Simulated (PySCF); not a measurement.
# CoH₁₀O₅ (+3): ligand-field states, spin distribution, part 2 of 3

PySCF 2.14.0. Atoms count from 0. The steps go on from the part before.

### Step 5. Spin distribution: unrestricted DFT, spin states

Job settings and geometry (Å):

```
{"job": {"kind": "spin", "xc": "TPSSh"}, "charge": 3, "metal": "Co", "open_shell": "d6"}
Co     0.000000     0.000000     0.000000
O     -0.964338     1.658747    -0.000000
H     -1.397727     2.022758     0.795702
H     -1.397727     2.022758    -0.795702
O      1.918686    -0.005749     0.000000
H      2.450625    -0.199064     0.795702
H      2.450625    -0.199064    -0.795702
O      0.027490     0.047615     1.944006
H      0.440188     0.762437     2.465123
H     -0.346730    -0.600561     2.569373
O      0.027490     0.047615    -1.944006
H     -0.346730    -0.600561    -2.569373
H      0.440188     0.762437    -2.465123
O     -0.956236    -1.656268    -0.000000
H     -1.243474    -2.153784     0.788557
H     -1.243474    -2.153784    -0.788557
```

With the program's defaults for keys left out, this is: unrestricted DFT energies of the spin multiplicities at one geometry, beside CASSCF and NEVPT2 of the metal shell.

The log of the run:

```text
multiplicity 5
final grid: 123056 points
cycle   1  E = -1774.5758049254  dE =  3.055e-01  |g| = 1.230e+00  |ddm| = 9.048e-01
cycle   2  E = -1757.5144058023  dE =  1.706e+01  |g| = 5.174e+00  |ddm| = 5.236e+00
cycle   3  E = -1774.4497340134  dE = -1.694e+01  |g| = 1.376e+00  |ddm| = 5.241e+00
cycle   4  E = -1774.3884606095  dE =  6.127e-02  |g| = 1.468e+00  |ddm| = 1.429e-01
cycle   5  E = -1773.9191969471  dE =  4.693e-01  |g| = 2.016e+00  |ddm| = 2.586e-01
cycle   6  E = -1774.9376562688  dE = -1.018e+00  |g| = 2.606e-01  |ddm| = 7.988e-01
cycle   7  E = -1774.9549799958  dE = -1.732e-02  |g| = 1.724e-01  |ddm| = 2.636e-01
cycle   8  E = -1774.9657087498  dE = -1.073e-02  |g| = 4.417e-02  |ddm| = 1.068e-01
cycle   9  E = -1774.9662291050  dE = -5.204e-04  |g| = 2.090e-02  |ddm| = 2.699e-02
cycle  10  E = -1774.9663632856  dE = -1.342e-04  |g| = 8.999e-03  |ddm| = 1.774e-02
cycle  11  E = -1774.9663786020  dE = -1.532e-05  |g| = 7.497e-03  |ddm| = 8.423e-03
cycle  12  E = -1774.9663952635  dE = -1.666e-05  |g| = 1.517e-03  |ddm| = 3.320e-03
cycle  13  E = -1774.9663959960  dE = -7.325e-07  |g| = 2.450e-04  |ddm| = 1.140e-03
converged SCF energy = -1774.9663959960
multiplicity 3
final grid: 123056 points
cycle   1  E = -1774.7078775647  dE =  1.485e-01  |g| = 9.742e-01  |ddm| = 7.940e-01
cycle   2  E = -1768.0518551648  dE =  6.656e+00  |g| = 4.433e+00  |ddm| = 3.209e+00
cycle   3  E = -1774.9319251013  dE = -6.880e+00  |g| = 2.741e-01  |ddm| = 3.055e+00
cycle   4  E = -1774.9425746566  dE = -1.065e-02  |g| = 1.802e-01  |ddm| = 2.014e-01
cycle   5  E = -1774.9520837958  dE = -9.509e-03  |g| = 6.862e-02  |ddm| = 1.036e-01
cycle   6  E = -1774.9534294068  dE = -1.346e-03  |g| = 1.687e-02  |ddm| = 3.305e-02
cycle   7  E = -1774.9535046299  dE = -7.522e-05  |g| = 7.218e-03  |ddm| = 1.213e-02
cycle   8  E = -1774.9535219413  dE = -1.731e-05  |g| = 1.901e-03  |ddm| = 4.428e-03
cycle   9  E = -1774.9535231875  dE = -1.246e-06  |g| = 3.710e-04  |ddm| = 1.125e-03
cycle  10  E = -1774.9535233332  dE = -1.456e-07  |g| = 2.459e-04  |ddm| = 6.917e-04
converged SCF energy = -1774.9535233332
multiplicity 1
final grid: 123056 points
cycle   1  E = -1774.4152794955  dE =  3.904e-01  |g| = 1.384e+00  |ddm| = 9.423e-01
cycle   2  E = -1755.8052185117  dE =  1.861e+01  |g| = 5.021e+00  |ddm| = 5.248e+00
cycle   3  E = -1772.0311076403  dE = -1.623e+01  |g| = 3.054e+00  |ddm| = 5.363e+00
cycle   4  E = -1771.0195054145  dE =  1.012e+00  |g| = 3.492e+00  |ddm| = 6.402e-01
cycle   5  E = -1770.8817551060  dE =  1.378e-01  |g| = 3.544e+00  |ddm| = 6.921e-02
cycle   6  E = -1770.8178741027  dE =  6.388e-02  |g| = 3.569e+00  |ddm| = 3.240e-02
cycle   7  E = -1771.4660913226  dE = -6.482e-01  |g| = 3.261e+00  |ddm| = 1.918e-01
cycle   8  E = -1770.0072061596  dE =  1.459e+00  |g| = 3.862e+00  |ddm| = 1.692e+00
cycle   9  E = -1772.4215358398  dE = -2.414e+00  |g| = 2.686e+00  |ddm| = 1.717e+00
cycle  10  E = -1768.7401780553  dE =  3.681e+00  |g| = 4.210e+00  |ddm| = 2.225e+00
cycle  11  E = -1762.7762998681  dE =  5.964e+00  |g| = 4.954e+00  |ddm| = 4.554e+00
cycle  12  E = -1773.4462392120  dE = -1.067e+01  |g| = 1.968e+00  |ddm| = 4.251e+00
cycle  13  E = -1774.8267769572  dE = -1.381e+00  |g| = 4.626e-01  |ddm| = 1.511e+00
cycle  14  E = -1774.9116793800  dE = -8.490e-02  |g| = 1.096e-01  |ddm| = 3.062e-01
cycle  15  E = -1774.9143453602  dE = -2.666e-03  |g| = 6.791e-02  |ddm| = 7.926e-02
cycle  16  E = -1774.9154158837  dE = -1.071e-03  |g| = 3.229e-02  |ddm| = 3.679e-02
cycle  17  E = -1774.9154901341  dE = -7.425e-05  |g| = 2.659e-02  |ddm| = 2.288e-02
cycle  18  E = -1774.9156551998  dE = -1.651e-04  |g| = 1.499e-02  |ddm| = 1.679e-02
cycle  19  E = -1774.9157249591  dE = -6.976e-05  |g| = 3.886e-03  |ddm| = 9.317e-03
cycle  20  E = -1774.9157306194  dE = -5.660e-06  |g| = 1.473e-03  |ddm| = 2.864e-03
cycle  21  E = -1774.9157312927  dE = -6.733e-07  |g| = 3.213e-04  |ddm| = 9.570e-04
converged SCF energy = -1774.9157312927
```

Run time: 2.2 min. Hardware: 1 thread of Intel Xeon Platinum 8124M at 3.00GHz, shared host; peak memory 0.91 GiB.

### Step 6. Spin distribution: unrestricted DFT, spin states

The job, as its differences from that of step 5:

```diff
@@ -1,2 +1,2 @@
-{"job": {"kind": "spin", "xc": "TPSSh"}, "charge": 3, "metal": "Co", "open_shell": "d6"}
+{"job": {"kind": "spin", "xc": "B3LYP"}, "charge": 3, "metal": "Co", "open_shell": "d6"}
 Co     0.000000     0.000000     0.000000
```

With the program's defaults for keys left out, this is: unrestricted DFT energies of the spin multiplicities at one geometry, beside CASSCF and NEVPT2 of the metal shell.

The log of the run:

```text
multiplicity 5
final grid: 123056 points
cycle   1  E = -1774.8845815563  dE =  4.000e-02  |g| = 6.839e-01  |ddm| = 7.010e-01
cycle   2  E = -1774.2832046140  dE =  6.014e-01  |g| = 1.761e+00  |ddm| = 1.029e+00
cycle   3  E = -1774.9945563254  dE = -7.114e-01  |g| = 1.867e-01  |ddm| = 6.690e-01
cycle   4  E = -1775.0049952487  dE = -1.044e-02  |g| = 3.577e-02  |ddm| = 1.287e-01
cycle   5  E = -1775.0054270342  dE = -4.318e-04  |g| = 1.089e-02  |ddm| = 2.444e-02
cycle   6  E = -1775.0054686917  dE = -4.166e-05  |g| = 2.425e-03  |ddm| = 6.973e-03
cycle   7  E = -1775.0054717843  dE = -3.093e-06  |g| = 9.948e-04  |ddm| = 2.440e-03
cycle   8  E = -1775.0054723640  dE = -5.797e-07  |g| = 3.703e-04  |ddm| = 1.347e-03
converged SCF energy = -1775.0054723640
multiplicity 3
final grid: 123056 points
cycle   1  E = -1774.8989328036  dE =  1.456e-03  |g| = 5.998e-01  |ddm| = 6.580e-01
cycle   2  E = -1774.3355831338  dE =  5.633e-01  |g| = 1.679e+00  |ddm| = 9.090e-01
cycle   3  E = -1774.9858596341  dE = -6.503e-01  |g| = 1.402e-01  |ddm| = 6.051e-01
cycle   4  E = -1774.9917327329  dE = -5.873e-03  |g| = 3.025e-02  |ddm| = 9.472e-02
cycle   5  E = -1774.9920070391  dE = -2.743e-04  |g| = 1.272e-02  |ddm| = 1.774e-02
cycle   6  E = -1774.9920622148  dE = -5.518e-05  |g| = 1.316e-03  |ddm| = 7.274e-03
cycle   7  E = -1774.9920638244  dE = -1.610e-06  |g| = 1.398e-03  |ddm| = 2.169e-03
cycle   8  E = -1774.9920649536  dE = -1.129e-06  |g| = 3.096e-04  |ddm| = 1.321e-03
cycle   9  E = -1774.9920651129  dE = -1.593e-07  |g| = 1.861e-04  |ddm| = 8.567e-04
converged SCF energy = -1774.9920651129
multiplicity 1
final grid: 123056 points
cycle   1  E = -1774.7711802545  dE =  7.874e-02  |g| = 8.348e-01  |ddm| = 7.556e-01
cycle   2  E = -1773.4025643915  dE =  1.369e+00  |g| = 2.559e+00  |ddm| = 1.406e+00
cycle   3  E = -1774.9218452100  dE = -1.519e+00  |g| = 3.157e-01  |ddm| = 1.018e+00
cycle   4  E = -1774.9493453996  dE = -2.750e-02  |g| = 9.052e-02  |ddm| = 1.939e-01
cycle   5  E = -1774.9523587194  dE = -3.013e-03  |g| = 1.312e-02  |ddm| = 5.433e-02
cycle   6  E = -1774.9524112537  dE = -5.253e-05  |g| = 5.003e-03  |ddm| = 1.014e-02
cycle   7  E = -1774.9524189815  dE = -7.728e-06  |g| = 1.592e-03  |ddm| = 2.461e-03
cycle   8  E = -1774.9524199160  dE = -9.345e-07  |g| = 2.438e-04  |ddm| = 1.062e-03
converged SCF energy = -1774.9524199160
```

Run time: 54 s. Hardware: 1 thread of Intel Xeon Platinum 8124M at 3.00GHz, shared host; peak memory 0.91 GiB.

### Step 7. Spin distribution: unrestricted DFT, spin states

The job, as its differences from that of step 6:

```diff
@@ -1,2 +1,2 @@
-{"job": {"kind": "spin", "xc": "B3LYP"}, "charge": 3, "metal": "Co", "open_shell": "d6"}
+{"job": {"kind": "spin", "xc": "PBE0"}, "charge": 3, "metal": "Co", "open_shell": "d6"}
 Co     0.000000     0.000000     0.000000
```

Level: unrestricted DFT energies of the spin multiplicities at one geometry, beside CASSCF and NEVPT2 of the metal shell.

The log of the run:

```text
multiplicity 5
final grid: 123056 points
cycle   1  E = -1774.2803627001  dE = -8.826e-03  |g| = 4.509e-01  |ddm| = 5.429e-01
cycle   2  E = -1774.0749665966  dE =  2.054e-01  |g| = 1.051e+00  |ddm| = 6.383e-01
cycle   3  E = -1774.3315375002  dE = -2.566e-01  |g| = 6.566e-02  |ddm| = 4.011e-01
cycle   4  E = -1774.3329567687  dE = -1.419e-03  |g| = 2.034e-02  |ddm| = 5.461e-02
cycle   5  E = -1774.3330651225  dE = -1.084e-04  |g| = 8.749e-03  |ddm| = 1.108e-02
cycle   6  E = -1774.3330903705  dE = -2.525e-05  |g| = 1.204e-03  |ddm| = 5.011e-03
cycle   7  E = -1774.3330913263  dE = -9.558e-07  |g| = 9.292e-04  |ddm| = 1.832e-03
converged SCF energy = -1774.3330913263
multiplicity 3
final grid: 123056 points
cycle   1  E = -1774.2559699135  dE = -1.930e-02  |g| = 4.602e-01  |ddm| = 5.456e-01
cycle   2  E = -1773.9752518278  dE =  2.807e-01  |g| = 1.201e+00  |ddm| = 6.629e-01
cycle   3  E = -1774.3094285700  dE = -3.342e-01  |g| = 7.242e-02  |ddm| = 4.316e-01
cycle   4  E = -1774.3111166489  dE = -1.688e-03  |g| = 1.938e-02  |ddm| = 5.379e-02
cycle   5  E = -1774.3112216415  dE = -1.050e-04  |g| = 9.299e-03  |ddm| = 1.061e-02
cycle   6  E = -1774.3112546410  dE = -3.300e-05  |g| = 1.450e-03  |ddm| = 5.829e-03
cycle   7  E = -1774.3112588504  dE = -4.209e-06  |g| = 1.412e-03  |ddm| = 3.671e-03
cycle   8  E = -1774.3112602567  dE = -1.406e-06  |g| = 4.517e-04  |ddm| = 1.721e-03
cycle   9  E = -1774.3112605727  dE = -3.161e-07  |g| = 1.998e-04  |ddm| = 1.226e-03
converged SCF energy = -1774.3112605727
multiplicity 1
final grid: 123056 points
cycle   1  E = -1774.1557423402  dE =  2.367e-02  |g| = 6.471e-01  |ddm| = 6.349e-01
cycle   2  E = -1773.5198867639  dE =  6.359e-01  |g| = 1.779e+00  |ddm| = 9.589e-01
cycle   3  E = -1774.2561801739  dE = -7.363e-01  |g| = 1.652e-01  |ddm| = 6.350e-01
cycle   4  E = -1774.2641034377  dE = -7.923e-03  |g| = 4.823e-02  |ddm| = 1.103e-01
cycle   5  E = -1774.2649053975  dE = -8.020e-04  |g| = 1.422e-02  |ddm| = 2.723e-02
cycle   6  E = -1774.2649686762  dE = -6.328e-05  |g| = 8.242e-04  |ddm| = 7.913e-03
cycle   7  E = -1774.2649688471  dE = -1.710e-07  |g| = 6.539e-04  |ddm| = 7.253e-04
converged SCF energy = -1774.2649688471
```

Wall time 50 s (1 thread of Intel Xeon Platinum 8124M at 3.00GHz, shared host); peak memory 0.91 GiB.

### Step 8. Ligand-field states: state-averaged CASSCF (basis x2c-TZVPall) in water

The job, as its differences from that of step 7:

```diff
@@ -1,2 +1,2 @@
-{"job": {"kind": "spin", "xc": "PBE0"}, "charge": 3, "metal": "Co", "open_shell": "d6"}
+{"job": {"kind": "lf", "basis": "x2c-TZVPall", "nevpt": true, "solvent": "water"}, "charge": 3, "metal": "Co", "open_shell": "d6"}
 Co     0.000000     0.000000     0.000000
```

Level: state-averaged CASSCF of the metal d shell, SC-NEVPT2 on the averaged canonical orbitals, state-interaction spin-orbit coupling.

The log of the run:

```text
basis functions 263, electrons 74, active (6e, 5o)
stage 1: DIIS on the effective Fock matrix, level shift 0.30
cycle   1  E = -1771.0953490769  dE = -1.771e+03  max|g| = 5.204e-01
cycle   2  E = -1771.8152200809  dE = -7.199e-01  max|g| = 2.425e-01
cycle   3  E = -1771.5703851947  dE =  2.448e-01  max|g| = 4.619e-01
cycle   4  E = -1771.7183201307  dE = -1.479e-01  max|g| = 2.939e-01
cycle   5  E = -1771.8819480844  dE = -1.636e-01  max|g| = 9.947e-02
cycle   6  E = -1771.8037110031  dE =  7.824e-02  max|g| = 2.418e-01
cycle   7  E = -1771.4324671847  dE =  3.712e-01  max|g| = 5.510e-01
cycle   8  E = -1770.5247954686  dE =  9.077e-01  max|g| = 9.783e-01
cycle   9  E = -1769.5748446984  dE =  9.500e-01  max|g| = 1.399e+00
cycle  10  E = -1769.1763485605  dE =  3.985e-01  max|g| = 1.395e+00
cycle  11  E = -1768.9653936082  dE =  2.110e-01  max|g| = 1.487e+00
cycle  12  E = -1768.9454617898  dE =  1.993e-02  max|g| = 1.486e+00
cycle  13  E = -1768.9229854255  dE =  2.248e-02  max|g| = 1.506e+00
cycle  14  E = -1768.9138110899  dE =  9.174e-03  max|g| = 1.481e+00
cycle  15  E = -1768.7470379979  dE =  1.668e-01  max|g| = 1.573e+00
stage 2: quasi-Newton rotations from the point of smallest gradient
cycle  17  E = -1771.8936523098  dE = -1.170e-02  max|g| = 1.005e-01
cycle  18  E = -1771.9022971081  dE = -8.645e-03  max|g| = 9.456e-03
cycle  19  E = -1771.9024139031  dE = -1.168e-04  max|g| = 3.157e-03
cycle  20  E = -1771.9024265072  dE = -1.260e-05  max|g| = 8.419e-04
cycle  21  E = -1771.9024275404  dE = -1.033e-06  max|g| = 1.544e-04
cycle  22  E = -1771.9024276128  dE = -7.240e-08  max|g| = 3.619e-05
cycle  23  E = -1771.9024276167  dE = -3.852e-09  max|g| = 9.490e-06
converged average energy = -1771.9024276167

 mult deg   label        CASSCF/cm-1   NEVPT2/cm-1
   5   1   5B1                 0.0           0.0
   5   1   5A2              1738.0        2931.2
   3   1   3B2             13926.8        7936.0
   5   1   5B2              5481.5        8355.5
   5   1   5A1              5774.6        8956.6
   3   1   3A2             20564.7       16962.1
   3   1   3B1             20668.7       17387.4
   5   1   5A1             12845.0       17838.1
   1   1   1A1             24372.5       18297.0
   3   1   3B1             20937.3       18394.8
   1   1   1B2             24412.1       18404.4
   3   1   3A2             21422.6       19100.8
   1   1   1A1             27328.8       21164.4
   3   1   3A2             23688.2       22885.3
   3   1   3B1             23711.1       22946.4
   3   1   3B2             25334.6       23221.7
   3   1   3A1             25710.5       23926.1
   3   1   3B1             26644.6       23946.6
   3   1   3A2             27218.2       24884.6
   3   1   3A2             29364.9       28011.8
   3   1   3B1             29606.1       28116.6
   3   1   3B1             30600.1       29415.1
   1   1   1A2             32764.8       29985.0
   1   1   1B1             33615.8       30184.1
   3   1   3A2             31154.5       30476.9
   1   1   1B1             32842.1       30794.0
   1   1   1A2             33769.5       30980.9
   3   1   3B2             31373.2       32395.1
   3   1   3B2             31755.2       32484.5
   3   1   3A1             31536.0       32958.0
   3   1   3A1             32336.1       33301.7
   3   1   3B2             32183.8       33327.7
   1   1   1A2             35361.7       34401.2
   1   1   1B1             35385.4       34423.1
   3   1   3B1             38063.5       35048.7
   3   1   3A2             38460.4       35540.5
   3   1   3B2             35663.8       36064.5
   3   1   3A1             35656.1       36209.1
   3   1   3B2             36576.6       37003.7
   1   1   1B2             38504.0       37464.2
   1   1   1A1             38806.4       37975.1
   1   1   1A2             42530.3       38624.4
   1   1   1B1             42534.7       39248.9
   3   1   3A1             38492.5       39678.6
   3   1   3A1             39964.3       42457.2
   3   1   3B2             40012.6       42548.8
   1   1   1A1             43480.1       44056.2
   1   1   1B2             43549.9       44400.5
   3   1   3B1             41092.1       44489.7
   3   1   3B2             45164.8       44770.2
   3   1   3A2             41281.9       44849.8
   1   1   1A1             44619.6       44972.6
   3   1   3A1             45419.0       45216.4
   1   1   1B2             45527.4       45797.0
   1   1   1A2             47363.0       45805.4
   1   1   1A1             45580.9       46172.0
   1   1   1B1             47876.1       46236.8
   1   1   1B2             51579.6       47222.9
   1   1   1B1             48851.9       47490.8
   1   1   1A1             51783.6       47570.7

spin-orbit levels / cm-1
      0.00  x1  5B1 0.99
      4.49  x1  5B1 0.99
     15.06  x1  5B1 0.99
     37.74  x1  5B1 0.99
     38.78  x1  5B1 0.99
   2923.80  x1  5A2 0.99
   2924.65  x1  5A2 0.99
   2974.73  x1  5A2 0.98
   2976.50  x1  5A2 0.99
   2992.24  x1  5A2 0.99
   7955.93  x1  3B2 0.97
   8048.41  x1  5B2 0.73 5A1 0.26
   8048.88  x1  5B2 0.73 5A1 0.26
   8059.56  x1  3B2 0.98
   8063.70  x1  3B2 0.98
   8303.90  x1  5B2 0.87 5A1 0.13
   8308.22  x1  5B2 0.86 5A1 0.13
   8423.58  x1  5B2 0.99
   9021.94  x1  5A1 1.00
   9116.41  x1  5A1 0.86 5B2 0.13
   9117.21  x1  5A1 0.87 5B2 0.13
   9303.08  x1  5A1 0.73 5B2 0.26
   9303.47  x1  5A1 0.73 5B2 0.26
  16478.37  x1  3A2 0.57 3B1 0.28 1A1 0.11
  16491.85  x1  3A2 0.56 3B1 0.30 1B2 0.10
  17048.04  x1  3A2 0.98
  17448.60  x1  3B1 0.93 5A1 0.06
  17714.08  x1  3B1 0.43 5A1 0.30 3A2 0.22
  17763.19  x1  3B1 0.53 3A2 0.37 5A1 0.07
  17766.78  x1  5A1 0.57 3B1 0.14 3A2 0.09
```

Run time: 38 s. Hardware: 1 thread of Intel Xeon Platinum 8124M at 3.00GHz, shared host; peak memory 1.1 GiB.

Key values:

| quantity | value |
| --- | --- |
| spin-orbit constant ζ | 552 cm⁻¹ |

Powder susceptibility:

| T (K) | χT (cm³ K/mol) | μ(eff) |
| --- | --- | --- |
| 2 | 1.311 | 3.24 |
| 20 | 2.978 | 4.88 |
| 100 | 3.197 | 5.06 |
| 300 | 3.229 | 5.08 |

(Part 2 of 3 ends here.)
